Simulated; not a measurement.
# BIrPd: from a guess to a relaxed structure, part 3 of 3

The task: take a trial cell of BIrPd to zero force and stress.

DFT PBE, scalar-relativistic, plane waves, PAW. Earlier steps stand in the parts before.

## 6. Changing settings: mp_grid.shift [0.5, 0.5, 0.5]

File input.yaml:

```yaml
crystal:
  lattice:
    - [2.7307595969, 0.0, 0.0]
    - [0.0, 2.7307595969, 0.0]
    - [0.0, 0.0, 5.3056872081]
  atoms:
    - { symbol: B, position: [0.5, 0.5, 0.05944101] }
    - { symbol: Pd, position: [0.0, 0.0, 0.3780589127] }
    - { symbol: Ir, position: [0.0, 0.0, 0.8742841973] }
basis:
  ecutwfc: 420
kpoints:
  mp_grid: { grid: [16, 16, 10], shift: [0.5, 0.5, 0.5] }
hamiltonian:
  xc: pbe
scf:
  occupations: { method: gaussian, width: 0.1 }
output:
  forces: true
  eigenvalues: true
  stress: true
```

Started as:

```sh
> dft run input.yaml --threads 1 --pin off --max-ram 2560MiB --backend cpu --events-out ev --progress --plain --runs-dir out
```

Output, cut to the lines that bear on the results:

```text
Warning: RAYON_NUM_THREADS=1 ignored (pool sized by the plan → 1); use --threads N
[...]
Pseudopotentials: kind: paw
Pseudopotential: B, paw, valence charge 3, recommended cutoff 420 eV (normal), B.paw
Pseudopotential: Pd, paw, valence charge 18, recommended cutoff 420 eV (normal), Pd.paw
Pseudopotential: Ir, paw, valence charge 17, recommended cutoff 420 eV (normal), Ir.paw
Functional definition: PBE
[...]
Crystal: 3 atoms, lattice volume = 39.565 Å³
[...]
Fermi energy:    17.887744 eV
[...]
--- Forces (eV/Å), atoms counted from 1 ---
  atom   1  B     -0.00000000     0.00000000     0.07665581
  atom   2  Pd     0.00000000     0.00000000     0.00859791
  atom   3  Ir     0.00000000     0.00000000    -0.08525796
[...]
--- Stress (GPa, compression-positive) ---
       -0.340347       0.000000       0.000000
        0.000000      -0.340347       0.000000
        0.000000       0.000000       0.335267
  P = ⅓ Tr σ = -0.1151 GPa (-1.151 kbar)
--- Band table (eV; the first three rows and the last of 180) ---
[... band rows left out ...]
[...]
```

Run time: 6.8 s. Hardware: 1 thread of Intel Xeon Platinum 8488C (Sapphire Rapids), shared host; peak memory 0.48 GiB.

```csv
run,ending,energy change,pressure (GPa),gap (eV),force (eV/Å),cycles,time
step 5,converged,0,0.0,0.00,0.00,-,98 s
variant,converged,+0.3 meV/atom,-0.1,0.00,0.09,7,6.8 s
```

Changing the k-point mesh moves the energy by +0.3 meV/atom, and the largest force goes from 0.00 to 0.09 eV/Å. Sampling errors of the energy have no fixed sign.

## 7. What came out

The summary covers parts 1 to 3. Changes of volume or cell count from the first structure of part 1.

| quantity | value |
| --- | --- |
| symmetry at the end (tolerance 0.05 Å) | space group P4mm (No. 99) |
| conventional cell | a = 2.731 Å, b = 2.731 Å, c = 5.306 Å, α = 90.00°, β = 90.00°, γ = 90.00° |
| volume | 13.19 Å³/atom |
| energy over the elements | +0.13 eV/atom |
| gap on the mesh | none (metal) |

What this shows: The space group P4mm (No. 99) is kept, and the volume per atom shrinks by 0.7 % from the first guess. The formation energy is positive, so the separate elements lie lower. No finished test with a distortion of lower symmetry is shown, so the end may be a saddle point. Spin-orbit coupling is left out for Ir. Other magnetic orders were not searched.
